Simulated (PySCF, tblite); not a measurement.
# C2H11AsO2Si3: geometry, infrared bands and NMR shifts

Aim: predict the infrared bands and NMR shifts of C2H11AsO2Si3 (`[SiH3][As]([SiH3])[SiH]1OCCO1`).

Programs: tblite 0.8.0 and PySCF 2.14.0, with density-fitted response routines of our own. Each step states its level of theory. These are calculated values for one molecule in the gas phase, unless marked as measured. Atoms count from 0, in the outputs and in this text.

## Step 1: The molecule as given

19 atoms, charge 0, multiplicity 1; geometry from: force field or distance geometry start.

Bonds of the start (Å): Si0–As1 2.34, As1–Si2 2.32, As1–Si3 2.29, Si3–O4 1.72, O4–C5 1.38, C5–C6 1.49, C6–O7 1.38, O7–Si3 1.71, Si0–H8 1.48, Si0–H9 1.47, Si0–H10 1.46, Si2–H11 1.47, Si2–H12 1.47, Si2–H13 1.47, Si3–H14 1.47, C5–H15 1.13, C5–H16 1.11, C6–H17 1.09, C6–H18 1.11.

## Step 2: Relaxing the molecule with GFN2-xTB

Job settings and geometry (Å):

```
{"job": {"kind": "relax", "xc": "GFN2-xTB", "basis": "xTB"}, "charge": 0, "multiplicity": 1}
Si     2.695300     2.090400    -0.461500
As     1.325800     0.244000    -0.872600
Si     2.440600    -1.736300    -0.413700
Si    -0.688900     0.460900     0.193000
O     -1.299800    -0.985000     0.888000
C     -2.601900    -1.081400     0.430900
C     -3.006700     0.162900    -0.273000
O     -1.937300     0.706400    -0.955700
H      1.845800     3.108700     0.186700
H      3.853500     1.744500     0.374100
H      3.230400     2.638900    -1.709800
H      1.614800    -2.697000     0.336800
H      2.835000    -2.315900    -1.706300
H      3.702800    -1.425500     0.281000
H     -0.718400     1.518300     1.219400
H     -3.279100    -1.195600     1.328300
H     -2.749400    -1.981800    -0.198200
H     -3.503500     0.871800     0.396000
H     -3.768700    -0.119100    -1.035600
```

Command:

```console
$ OMP_NUM_THREADS=1 python probes_run.py task.json out
```

This one command runs all jobs of the session in turn.

The program printed:

```text
step      E/eV     max force
  0    -698.61599    2.518
  1    -698.86102    1.412
  2    -698.96998    0.931
  3    -699.03620    0.803
  4    -699.08996    0.630
  5    -699.12177    0.454
  6    -699.15362    0.518
  7    -699.17419    0.366
  8    -699.18705    0.235
  9    -699.19595    0.228
 10    -699.20588    0.386
 11    -699.21718    0.386
 12    -699.22794    0.222
 13    -699.23898    0.307
 14    -699.25356    0.405
 15    -699.27104    0.392
 16    -699.28594    0.243
 17    -699.29524    0.163
 18    -699.30144    0.186
 19    -699.30733    0.252
 20    -699.31335    0.194
 21    -699.31797    0.166
 22    -699.32142    0.122
 23    -699.32471    0.205
 24    -699.32838    0.218
 25    -699.33135    0.139
 26    -699.33291    0.098
 27    -699.33395    0.071
 28    -699.33525    0.115
 29    -699.33694    0.129
 30    -699.33875    0.099
 31    -699.34031    0.116
 32    -699.34166    0.098
 33    -699.34294    0.084
 34    -699.34404    0.079
 35    -699.34473    0.055
 36    -699.34515    0.047
 37    -699.34555    0.052
 38    -699.34608    0.062
 39    -699.34674    0.066
 40    -699.34753    0.088
 41    -699.34849    0.096
 42    -699.34966    0.084
 43    -699.35089    0.082
 44    -699.35189    0.075
 45    -699.35257    0.069
 46    -699.35313    0.052
 47    -699.35370    0.063
 48    -699.35422    0.061
 49    -699.35460    0.045
 50    -699.35488    0.053
 51    -699.35518    0.053
 52    -699.35558    0.057
 53    -699.35604    0.056
 54    -699.35648    0.046
 55    -699.35682    0.040
 56    -699.35708    0.034
 57    -699.35731    0.040
 58    -699.35755    0.038
 59    -699.35781    0.033
 60    -699.35807    0.036
 61    -699.35829    0.030
 62    -699.35845    0.030
 63    -699.35858    0.027
 64    -699.35869    0.022
 65    -699.35882    0.025
 66    -699.35898    0.031
 67    -699.35917    0.038
 68    -699.35940    0.044
 69    -699.35961    0.033
 70    -699.35980    0.037
 71    -699.35999    0.042
 72    -699.36025    0.046
 73    -699.36066    0.054
 74    -699.36128    0.067
 75    -699.36203    0.079
 76    -699.36270    0.070
 77    -699.36323    0.050
 78    -699.36366    0.045
 79    -699.36414    0.051
 80    -699.36469    0.062
 81    -699.36530    0.079
 82    -699.36601    0.090
 83    -699.36690    0.088
 84    -699.36807    0.075
 85    -699.36902    0.097
 86    -699.36964    0.132
 87    -699.37106    0.075
 88    -699.37213    0.060
 89    -699.37350    0.103
 90    -699.37521    0.134
 91    -699.37745    0.186
 92    -699.37970    0.106
 93    -699.37973    0.146
 94    -699.38264    0.090
 95    -699.38369    0.079
 96    -699.38574    0.061
 97    -699.38624    0.057
 98    -699.38756    0.058
 99    -699.38829    0.060
100    -699.38908    0.063
101    -699.38988    0.077
102    -699.39087    0.098
103    -699.39200    0.078
104    -699.39296    0.089
105    -699.39421    0.087
106    -699.39542    0.089
107    -699.39667    0.068
108    -699.39747    0.079
109    -699.39813    0.053
110    -699.39867    0.047
111    -699.39949    0.075
112    -699.40027    0.093
113    -699.40133    0.091
114    -699.40251    0.094
115    -699.40368    0.142
116    -699.40516    0.101
117    -699.40670    0.105
118    -699.40801    0.083
119    -699.40941    0.104
120    -699.41126    0.135
121    -699.41329    0.165
122    -699.41508    0.183
123    -699.41645    0.173
124    -699.41781    0.080
125    -699.41860    0.042
126    -699.41922    0.076
127    -699.41969    0.044
128    -699.42002    0.030
129    -699.42015    0.026
130    -699.42027    0.029
131    -699.42047    0.023
132    -699.42068    0.025
133    -699.42089    0.035
134    -699.42122    0.048
135    -699.42174    0.064
136    -699.42251    0.087
137    -699.42344    0.092
138    -699.42429    0.089
139    -699.42494    0.077
140    -699.42551    0.056
141    -699.42606    0.053
142    -699.42650    0.043
143    -699.42678    0.038
144    -699.42698    0.043
145    -699.42719    0.036
146    -699.42748    0.041
147    -699.42794    0.041
148    -699.42826    0.039
149    -699.42858    0.038
150    -699.42891    0.038
151    -699.42928    0.037
152    -699.42967    0.040
153    -699.43002    0.034
154    -699.43028    0.042
155    -699.43046    0.035
156    -699.43060    0.028
157    -699.43072    0.022
158    -699.43083    0.021
159    -699.43090    0.018
160    -699.43095    0.013
161    -699.43097    0.012
162    -699.43099    0.011
163    -699.43101    0.011
164    -699.43104    0.011
165    -699.43107    0.009
```

Along the way: (not every step is listed)

| step | energy from step 0 (eV) | largest force (eV/Å) |
| --- | --- | --- |
| 0 | 0.0000 | 2.5181 |
| 1 | -0.2450 | 1.4119 |
| 2 | -0.3540 | 0.9309 |
| 3 | -0.4202 | 0.8030 |
| 4 | -0.4740 | 0.6297 |
| 5 | -0.5058 | 0.4539 |
| 6 | -0.5376 | 0.5176 |
| 7 | -0.5582 | 0.3658 |
| 8 | -0.5711 | 0.2351 |
| 23 | -0.7087 | 0.2046 |
| 38 | -0.7301 | 0.0622 |
| 53 | -0.7400 | 0.0559 |
| 68 | -0.7434 | 0.0441 |
| 83 | -0.7509 | 0.0879 |
| 98 | -0.7716 | 0.0575 |
| 113 | -0.7853 | 0.0911 |
| 128 | -0.8040 | 0.0300 |
| 143 | -0.8108 | 0.0385 |
| 158 | -0.8148 | 0.0215 |
| 160 | -0.8150 | 0.0133 |
| 161 | -0.8150 | 0.0116 |
| 162 | -0.8150 | 0.0111 |
| 163 | -0.8150 | 0.0112 |
| 164 | -0.8151 | 0.0114 |
| 165 | -0.8151 | 0.0087 |

Close pairs (by a distance rule), those that changed most:

| bond | before (Å) | after (Å) | change (Å) |
| --- | --- | --- | --- |
| Si3–O4 | 1.717 | 1.644 | -0.072 |
| Si3–O7 | 1.714 | 1.642 | -0.072 |
| C5–C6 | 1.486 | 1.536 | +0.050 |
| C5–H15 | 1.130 | 1.093 | -0.037 |
| C6–H18 | 1.114 | 1.092 | -0.022 |
| As1–Si3 | 2.289 | 2.273 | -0.016 |
| Si0–As1 | 2.335 | 2.321 | -0.014 |
| C5–H16 | 1.108 | 1.095 | -0.013 |

The end geometry stands in the next job.

## Step 3: Harmonic vibrations with GFN2-xTB

Job settings and geometry (Å):

```
{"job": {"kind": "ir", "xc": "GFN2-xTB", "basis": "xTB"}, "charge": 0, "multiplicity": 1}
Si     2.377380     1.917643    -0.769443
As     1.101621     0.104759    -1.456803
Si     2.324019    -1.556741    -0.377897
Si    -0.448972     0.309775     0.192576
O     -1.144597    -1.142945     0.522963
C     -2.519135    -1.106300     0.305164
C     -2.922716     0.348052     0.018475
O     -1.791427     1.024441    -0.426079
H      1.761513     3.190571    -1.165113
H      2.585004     1.976401     0.687828
H      3.711917     1.878045    -1.389316
H      1.655939    -2.860798    -0.456908
H      3.628830    -1.711764    -1.044504
H      2.597820    -1.276412     1.039835
H     -0.154881     0.923458     1.503902
H     -3.036949    -1.492105     1.187285
H     -2.748710    -1.749376    -0.551405
H     -3.288553     0.821616     0.935494
H     -3.697908     0.410928    -0.748350
```

The program printed:

```text
mode    cm-1     km/mol
  1       9.5      0.20
  2      59.8      0.36
  3      68.5      1.69
  4      83.5      0.82
  5      93.6      1.30
  6     100.6      0.26
  7     102.8      0.82
  8     126.8      0.70
  9     130.1      1.05
 10     189.5     13.47
 11     350.8      5.12
 12     361.6      3.15
 13     384.8     18.01
 14     436.0     43.77
 15     456.8      0.48
 16     468.8     68.38
 17     479.5     18.47
 18     511.8     13.15
 19     634.9     23.89
 20     654.3     21.72
 21     740.1    515.39
 22     759.8    695.81
 23     786.0    166.68
 24     791.4     97.15
 25     795.7    243.04
 26     799.6    180.38
 27     805.8    375.28
 28     809.6    286.34
 29     820.5     84.98
 30     877.6     25.36
 31     964.4     43.59
 32    1094.9      5.20
 33    1101.5     59.33
 34    1129.6    232.90
 35    1201.2      5.61
 36    1207.3      5.47
 37    1306.1      9.71
 38    1321.6      0.40
 39    1480.7      0.13
 40    1494.8      0.86
 41    2117.3    188.63
 42    2159.0    109.02
 43    2164.6    115.31
 44    2179.9    329.30
 45    2184.8    671.65
 46    2206.5    421.58
 47    2218.3    194.70
 48    2911.4      7.08
 49    2926.3     93.00
 50    2951.9     59.19
 51    2967.6     52.20
```

Which atoms move in the most intense modes:

| cm⁻¹ | km/mol | atoms |
| --- | --- | --- |
| 740 | 515.4 | H14 74 %, Si3 11 % |
| 760 | 695.8 | H13 17 %, H11 16 %, H9 15 %, H10 14 % |
| 796 | 243.0 | H11 18 %, H12 18 %, H13 13 %, O7 12 % |
| 806 | 375.3 | H12 26 %, H10 24 %, H9 19 %, H13 16 % |
| 810 | 286.3 | H8 32 %, H9 31 %, H11 15 % |
| 2180 | 329.3 | H10 62 %, H13 23 % |
| 2185 | 671.6 | H13 60 %, H10 21 % |
| 2206 | 421.6 | H8 83 %, H11 13 % |

## Step 4: Shielding tensors: PBE0/pcSseg-1

Settings changed since step 3:

```diff
@@ -1,2 +1,2 @@
-{"job": {"kind": "ir", "xc": "GFN2-xTB", "basis": "xTB"}, "charge": 0, "multiplicity": 1}
+{"job": {"kind": "nmr", "xc": "PBE0", "basis": "pcSseg-1"}, "charge": 0, "multiplicity": 1}
 Si     2.377380     1.917643    -0.769443
```

With the program's defaults for keys left out, this is: GIAO PBE0/pcSseg-1 NMR shielding, non-relativistic, gas phase.

The program printed:

```text
coarse grid: 74480 points
cycle   1  E = -3336.3722074888  dE =  2.063e-01  |g| = 1.103e+00  |ddm| = 4.125e+00
cycle   2  E = -3336.1760764317  dE =  1.961e-01  |g| = 1.436e+00  |ddm| = 2.084e+00
cycle   3  E = -3336.5180170499  dE = -3.419e-01  |g| = 2.027e-01  |ddm| = 1.540e+00
cycle   4  E = -3336.5245310156  dE = -6.514e-03  |g| = 4.151e-02  |ddm| = 1.689e-01
cycle   5  E = -3336.5246746456  dE = -1.436e-04  |g| = 9.683e-03  |ddm| = 3.599e-02
cycle   6  E = -3336.5246917804  dE = -1.713e-05  |g| = 2.845e-03  |ddm| = 1.365e-02
cycle   7  E = -3336.5246935989  dE = -1.818e-06  |g| = 1.043e-03  |ddm| = 3.822e-03
final grid: 152776 points
cycle   8  E = -3336.5247403909  dE =  2.527e-07  |g| = 1.718e-03  |ddm| = 2.797e-03
cycle   9  E = -3336.5247394798  dE =  9.111e-07  |g| = 2.857e-03  |ddm| = 3.569e-03
cycle  10  E = -3336.5247409077  dE = -1.428e-06  |g| = 7.714e-05  |ddm| = 2.247e-03
cycle  11  E = -3336.5247409094  dE = -1.661e-09  |g| = 1.009e-05  |ddm| = 1.043e-04
cycle  12  E = -3336.5247409094  dE = -3.001e-11  |g| = 4.843e-06  |ddm| = 1.676e-05
converged SCF energy = -3336.5247409094

GIAO shielding tensors (ppm)
atom      isotropic    diamagn.    paramagn.     s11        s22        s33       span
  0 Si     434.123     879.927    -445.804    400.160    424.364    477.844     77.685
  1 As    2165.721    2885.300    -719.579   2079.135   2147.784   2270.244    191.110
  2 Si     434.663     880.446    -445.783    401.817    427.050    475.122     73.305
  3 Si     317.344     881.830    -564.485    262.286    321.483    368.265    105.978
  4 O      290.770     401.189    -110.419    242.878    282.962    346.472    103.594
  5 C      121.586     242.134    -120.548     90.445    109.615    164.699     74.254
  6 C      121.543     244.123    -122.580     87.059    112.561    165.010     77.951
  7 O      280.503     399.310    -118.807    239.361    265.960    336.187     96.826
  8 H       27.595      28.777      -1.182     23.125     25.055     34.606     11.481
  9 H       27.586      28.814      -1.228     23.355     25.614     33.790     10.436
 10 H       27.606      28.604      -0.998     23.396     24.851     34.570     11.174
 11 H       27.510      29.300      -1.790     22.958     25.373     34.200     11.242
 12 H       27.623      29.001      -1.378     23.268     25.000     34.602     11.335
 13 H       27.590      29.313      -1.723     23.670     25.217     33.882     10.212
 14 H       26.065      31.290      -5.225     21.626     24.357     32.212     10.586
 15 H       27.556      27.434       0.123     23.073     25.368     34.227     11.154
 16 H       27.525      28.882      -1.357     22.289     25.509     34.776     12.488
 17 H       27.640      28.490      -0.850     22.234     25.584     35.102     12.868
 18 H       27.366      27.421      -0.055     23.097     25.080     33.922     10.824
```

Run time: 1.8 min. Hardware: 1 thread of Arm Neoverse N1, shared host; peak memory 1.1 GiB.

Shifts follow as δ = σ(reference) − σ, with reference shieldings (ppm) from runs at the same level and on the same kind of geometry: 1H TMS 31.72, 13C TMS 186.9, 29Si TMS 349.2, 17O H2O 336.1, 75As AsH3 1989. The references are single molecules in the gas phase, so shifts against H2O, NH3, PH3, H3PO4 or CFCl3 are not on the usual liquid scales and can be off by tens of ppm. Shifts against hydride references such as AlH4− lie on their own scale. Atoms listed in one row are averaged.

| atoms | environment | σ (ppm) | δ (ppm) |
| --- | --- | --- | --- |
| C5, C6 | sp3 CH2 bonded to O | 121.6 | 65.4 |
| H14 | hydrogen on a silicon bonded to As, 2 O, in a 5-membered ring | 26.06 | 5.65 |
| H16, H18 | hydrogen on an sp3 CH2 bonded to O | 27.45 | 4.27 |
| H8, H9, H10, H11, H12, H13 | hydrogen on a silicon bonded to As | 27.59 | 4.13 |
| H15, H17 | hydrogen on an sp3 CH2 bonded to O | 27.60 | 4.12 |
| Si3 | silicon bonded to As, 2 O, H, in a 5-membered ring | 317.3 | 31.8 |
| Si0, Si2 | silicon bonded to As, 3 H | 434.4 | -85.2 |
| As1 | arsenic bonded to 3 Si | 2166 | -177 |
| O4, O7 | oxygen bonded to C, Si, in a 5-membered ring | 285.6 | 50.4 |

Charges from the same density, by scheme (e):

| atoms | Mulliken | IAO | Hirshfeld | ESP fit |
| --- | --- | --- | --- | --- |
| Si0, Si2 | 0.39 | 0.38 | 0.24 | 0.32 |
| As1 | -0.78 | -0.25 | -0.04 | -0.29 |
| Si3 | 1.08 | 1.12 | 0.38 | 0.88 |
| O4, O7 | -0.62 | -0.65 | -0.24 | -0.50 |
| C5, C6 | 0.03 | -0.07 | 0.00 | 0.11 |

Mayer bond orders: Si0–As1 0.90, As1–Si2 0.89, As1–Si3 0.87, Si3–O4 0.96, O4–C5 0.90, C5–C6 1.04, C6–O7 0.89, O7–Si3 0.99.

Ring of atoms Si3, O4, C5, C6, O7: NICS(0) -7.4, NICS(1) -2.5, NICS(1)zz -5.0 ppm (means of both faces).

## Step 5: Outcome

```
                                                                quantity                       value
                               strongest single infrared mode (GFN2-xTB)        760 cm⁻¹, 696 km/mol
                                            zero-point energy (GFN2-xTB)               75.7 kcal/mol
 13C shifts against TMS (PBE0/pcSseg-1, means over atoms taken as alike)                    65.4 ppm
  1H shifts against TMS (PBE0/pcSseg-1, means over atoms taken as alike)  5.65, 4.27, 4.13, 4.12 ppm
29Si shifts against TMS (PBE0/pcSseg-1, means over atoms taken as alike)             31.8, -85.2 ppm
                                75As shifts against AsH3 (PBE0/pcSseg-1)                    -177 ppm
 17O shifts against H2O (PBE0/pcSseg-1, means over atoms taken as alike)                    50.4 ppm
```

What this shows: Over 165 steps the energy fell by 0.815 eV; of the close pairs, Si3–O4 changed most, 1.717 to 1.644 Å. No mode is imaginary among the 51: a minimum at this level. The strongest single mode, at 760 cm⁻¹, has its largest shares on H13, H11, H9 and H10 (the list is cut at 4 atoms). Unscaled tight-binding wavenumbers are off by several per cent, some by more. Its intensities can rank the bands wrongly. At PBE0/pcSseg-1: The largest span, 191 ppm, is at As1, where the paramagnetic term is -720 ppm. Spin-orbit coupling is left out, which matters for shieldings and couplings at and beside the heavy atoms.
